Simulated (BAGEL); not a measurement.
# One shape, several levels: C3H2F4 (2,3,3,3-tetrafluoropropene)

We compute a comparison of 3 runs (HF/STO-3G, HF/6-31G*, HF/def2-SVP) of C3H2F4 (2,3,3,3-tetrafluoropropene). 

Program for the calculation: BAGEL 1.2.2.

### Step 1. The molecule

C3H2F4: 9 atoms, total charge 0, spin state singlet. SMILES: `C=C(F)C(F)(F)F`. The C2–C4 distance was set to 1.956 Å, away from the relaxed value.

Bond lengths: C1–C2 1.315 Å, C2–F3 1.331 Å, C4–F5 1.335 Å, C4–F6 1.332 Å, C4–F7 1.335 Å, C1–H8 1.082 Å, C1–H9 1.079 Å. Angles: C1–C2–F3 123.0°, F5–C4–F6 108.1°, F5–C4–F7 107.4°, F6–C4–F7 108.1°, C2–C1–H8 120.5°, C2–C1–H9 119.9°, H8–C1–H9 119.6°. A long bond or contact: C2–C4 1.956 Å.

### Step 2. A single-point energy at HF/STO-3G (density fitting with cc-pvqz-jkfit) (run 1)

calc.json reads:

```json
{ "bagel": [

{
  "title": "molecule",
  "basis": "sto-3g",
  "df_basis": "cc-pvqz-jkfit",
  "angstrom": "true",
  "geometry": [
    { "atom": "C", "xyz": [       0.146039,      -1.372654,       1.209635 ] },
    { "atom": "C", "xyz": [      -0.029961,      -0.956154,      -0.025665 ] },
    { "atom": "F", "xyz": [      -0.221061,      -1.783554,      -1.049965 ] },
    { "atom": "C", "xyz": [      -0.050500,       0.909300,      -0.615200 ] },
    { "atom": "F", "xyz": [      -1.218900,       1.216800,      -1.184200 ] },
    { "atom": "F", "xyz": [       0.143300,       1.739700,       0.407600 ] },
    { "atom": "F", "xyz": [       0.905600,       1.134000,      -1.519800 ] },
    { "atom": "H", "xyz": [       0.140839,      -2.429854,       1.438035 ] },
    { "atom": "H", "xyz": [       0.296939,      -0.656154,       2.002835 ] }
  ]
},

{
  "title": "hf"
},

{
  "title": "print",
  "file": "orbitals.molden",
  "orbitals": "true"
}

]}
```

On the command line:

```sh
$ BAGEL_NUM_THREADS=1 BAGEL calc.json > calc.out
```

The program printed:

```text
* using 1 threads per process

  ===============================================================
  ===============================================================

  *** Geometry ***

  { "atom" : "C", "xyz" : [      0.275974,     -2.593940,      2.285879 ] },
  { "atom" : "C", "xyz" : [     -0.056618,     -1.806869,     -0.048500 ] },
  { "atom" : "F", "xyz" : [     -0.417745,     -3.370429,     -1.984146 ] },
  { "atom" : "C", "xyz" : [     -0.095431,      1.718328,     -1.162560 ] },
  { "atom" : "F", "xyz" : [     -2.303387,      2.299419,     -2.237814 ] },
  { "atom" : "F", "xyz" : [      0.270798,      3.287557,      0.770252 ] },
  { "atom" : "F", "xyz" : [      1.711336,      2.142949,     -2.872006 ] },
  { "atom" : "H", "xyz" : [      0.266147,     -4.591759,      2.717492 ] },
  { "atom" : "H", "xyz" : [      0.561133,     -1.239951,      3.784810 ] },

  Number of auxiliary basis functions:      844

  Since a DF basis is specified, we compute 2- and 3-index integrals:
    o Being stored without compression. Storage requirement is 0.009 GB

  Number of basis functions:       37
  Number of electrons      :       56

    * METHOD: MOLECULE                             0.97

  *** RHF ***

  === Nuclear Repulsion ===
   313.9584560333

      * DIIS with orbital gradients will be used.

  === RHF iteration (sto-3g) ===
      0       -505.21265864          0.02366879           0.09
      1       -505.41025574          0.00863052           0.08
      2       -505.43575481          0.00158315           0.08
      3       -505.43760507          0.00064077           0.08
      4       -505.43784479          0.00011603           0.09
      5       -505.43785587          0.00001906           0.08
      6       -505.43785621          0.00000586           0.08
      7       -505.43785624          0.00000221           0.10
      8       -505.43785625          0.00000051           0.09
      9       -505.43785625          0.00000014           0.08
     10       -505.43785625          0.00000006           0.08
     11       -505.43785625          0.00000002           0.09
     12       -505.43785625          0.00000000           0.08
    * SCF iteration converged.

    * Permanent dipole moment:
           (   -0.045700,     0.139340,    -0.326378) a.u.

    * METHOD: HF                                   1.28

    * METHOD: PRINT                                0.01

  ===============================================================
```

Wall time 2.9 s (1 thread of AMD EPYC 7R43 (Zen 3), shared host); peak memory 0.098 GiB.

### Step 3. The energy at HF/6-31G(d) (density fitting with cc-pvqz-jkfit, spherical functions) (run 2)

hf.json reads:

```json
{ "bagel": [

{
  "title": "molecule",
  "basis": "6-31gs.json",
  "df_basis": "cc-pvqz-jkfit",
  "angstrom": true,
  "geometry": [
    { "atom": "C", "xyz": [    0.146039,   -1.372654,    1.209635 ] },
    { "atom": "C", "xyz": [   -0.029961,   -0.956154,   -0.025665 ] },
    { "atom": "F", "xyz": [   -0.221061,   -1.783554,   -1.049965 ] },
    { "atom": "C", "xyz": [   -0.050500,    0.909300,   -0.615200 ] },
    { "atom": "F", "xyz": [   -1.218900,    1.216800,   -1.184200 ] },
    { "atom": "F", "xyz": [    0.143300,    1.739700,    0.407600 ] },
    { "atom": "F", "xyz": [    0.905600,    1.134000,   -1.519800 ] },
    { "atom": "H", "xyz": [    0.140839,   -2.429854,    1.438035 ] },
    { "atom": "H", "xyz": [    0.296939,   -0.656154,    2.002835 ] }
  ]
},
{ "title": "hf" },
{ "title": "print", "file": "orbitals.molden", "orbitals": true }

]}
```

The basis set 6-31G* is read from a file made from the Basis Set Exchange's data (not shown).

On the command line:

```sh
$ BAGEL_NUM_THREADS=1 BAGEL hf.json > hf.out
```

The program printed:

```text
* using 1 threads per process

  ===============================================================
  ===============================================================

  *** Geometry ***

  { "atom" : "C", "xyz" : [      0.275974,     -2.593940,      2.285879 ] },
  { "atom" : "C", "xyz" : [     -0.056618,     -1.806869,     -0.048500 ] },
  { "atom" : "F", "xyz" : [     -0.417745,     -3.370429,     -1.984146 ] },
  { "atom" : "C", "xyz" : [     -0.095431,      1.718328,     -1.162560 ] },
  { "atom" : "F", "xyz" : [     -2.303387,      2.299419,     -2.237814 ] },
  { "atom" : "F", "xyz" : [      0.270798,      3.287557,      0.770252 ] },
  { "atom" : "F", "xyz" : [      1.711336,      2.142949,     -2.872006 ] },
  { "atom" : "H", "xyz" : [      0.266147,     -4.591759,      2.717492 ] },
  { "atom" : "H", "xyz" : [      0.561133,     -1.239951,      3.784810 ] },

  Number of auxiliary basis functions:      844

  Since a DF basis is specified, we compute 2- and 3-index integrals:
    o Being stored without compression. Storage requirement is 0.070 GB

  Number of basis functions:      102
  Number of electrons      :       56

    * METHOD: MOLECULE                             1.38

  *** RHF ***

  === Nuclear Repulsion ===
   313.9584560333

      * DIIS with orbital gradients will be used.

  === RHF iteration (6-31gs.json) ===
      0       -512.06989470          0.02261903           0.33
      1       -512.28397027          0.01558495           0.29
      2       -512.42147012          0.00146233           0.28
      3       -512.42431582          0.00036223           0.31
      4       -512.42447984          0.00012947           0.41
      5       -512.42451001          0.00005636           0.43
      6       -512.42451444          0.00001915           0.37
      7       -512.42451513          0.00000567           0.29
      8       -512.42451518          0.00000204           0.30
      9       -512.42451519          0.00000099           0.27
     10       -512.42451519          0.00000024           0.31
     11       -512.42451519          0.00000010           0.28
     12       -512.42451519          0.00000003           0.29
     13       -512.42451519          0.00000001           0.29
     14       -512.42451519          0.00000000           0.27
    * SCF iteration converged.

    * Permanent dipole moment:
           (   -0.101251,     0.371157,    -0.739526) a.u.

    * METHOD: HF                                   5.26

    * METHOD: PRINT                                0.06

  ===============================================================
```

It took 7.8 s on 1 thread of AMD EPYC 7R43 (Zen 3), shared host; peak memory 0.23 GiB.

### Step 4. The energy at HF/def2-SVP (density fitting with cc-pvqz-jkfit) (run 3)

Edit hf.json of step 3 so:

```diff
@@ -4,3 +4,3 @@
   "title": "molecule",
-  "basis": "6-31gs.json",
+  "basis": "svp",
   "df_basis": "cc-pvqz-jkfit",
```

On the command line:

```sh
$ BAGEL_NUM_THREADS=1 BAGEL hf.json > hf.out
```

The program printed:

```text
* using 1 threads per process

  ===============================================================
  ===============================================================

  *** Geometry ***

  { "atom" : "C", "xyz" : [      0.275974,     -2.593940,      2.285879 ] },
  { "atom" : "C", "xyz" : [     -0.056618,     -1.806869,     -0.048500 ] },
  { "atom" : "F", "xyz" : [     -0.417745,     -3.370429,     -1.984146 ] },
  { "atom" : "C", "xyz" : [     -0.095431,      1.718328,     -1.162560 ] },
  { "atom" : "F", "xyz" : [     -2.303387,      2.299419,     -2.237814 ] },
  { "atom" : "F", "xyz" : [      0.270798,      3.287557,      0.770252 ] },
  { "atom" : "F", "xyz" : [      1.711336,      2.142949,     -2.872006 ] },
  { "atom" : "H", "xyz" : [      0.266147,     -4.591759,      2.717492 ] },
  { "atom" : "H", "xyz" : [      0.561133,     -1.239951,      3.784810 ] },

  Number of auxiliary basis functions:      844

  Since a DF basis is specified, we compute 2- and 3-index integrals:
    o Being stored without compression. Storage requirement is 0.079 GB

  Number of basis functions:      108
  Number of electrons      :       56

    * METHOD: MOLECULE                             1.61

  *** RHF ***

  === Nuclear Repulsion ===
   313.9584560333

      * DIIS with orbital gradients will be used.

  === RHF iteration (svp) ===
      0       -511.66626749          0.02023537           0.35
      1       -511.88798193          0.01365415           0.34
      2       -512.01952135          0.00140190           0.39
      3       -512.02252471          0.00037684           0.32
      4       -512.02274230          0.00013644           0.31
      5       -512.02278193          0.00005628           0.32
      6       -512.02278775          0.00002266           0.32
      7       -512.02278872          0.00000600           0.33
      8       -512.02278879          0.00000195           0.39
      9       -512.02278879          0.00000091           0.36
     10       -512.02278879          0.00000025           0.33
     11       -512.02278879          0.00000009           0.30
     12       -512.02278879          0.00000003           0.33
     13       -512.02278879          0.00000001           0.31
     14       -512.02278879          0.00000000           0.30
    * SCF iteration converged.

    * Permanent dipole moment:
           (   -0.110922,     0.404214,    -0.809756) a.u.

    * METHOD: HF                                   5.61

    * METHOD: PRINT                                0.08

  ===============================================================
```

Run time: 8.1 s. Hardware: 1 thread of AMD EPYC 7R43 (Zen 3), shared host; peak memory 0.24 GiB.

### Step 5. Overview of the runs

| run | level | energy (Eh) | dipole moment (D) | HOMO energy (eV) | LUMO energy (eV) | wall time |
| --- | --- | --- | --- | --- | --- | --- |
| 1 | HF/STO-3G (density fitting with cc-pvqz-jkfit) | -505.437856 | 0.91 | -8.77 | 8.06 | 2.9 s |
| 2 | HF/6-31G* (density fitting with cc-pvqz-jkfit, spherical functions) | -512.424515 | 2.12 | -11.09 | 4.25 | 7.8 s |
| 3 | HF/def2-SVP (density fitting with cc-pvqz-jkfit) | -512.022789 | 2.32 | -11.37 | 3.81 | 8.1 s |

### Step 6. Results

| quantity | value |
| --- | --- |
| run 3: total energy | -512.02279 Eh |
| run 3: dipole moment | 2.32 D |
| run 3: HOMO energy | -11.37 eV |
| run 3: LUMO energy | 3.81 eV |
| run 3: HOMO–LUMO gap | 15.18 eV |

**Reading.** The dipole moment (its size) runs from 0.91 D (HF/STO-3G) to 2.32 D (HF/def2-SVP). The HOMO–LUMO gap runs from 15.18 eV (HF/def2-SVP) to 16.83 eV (HF/STO-3G). In run 1 the basis is minimal, so the values are rough. All runs together took 19 s, the longest 8.1 s.
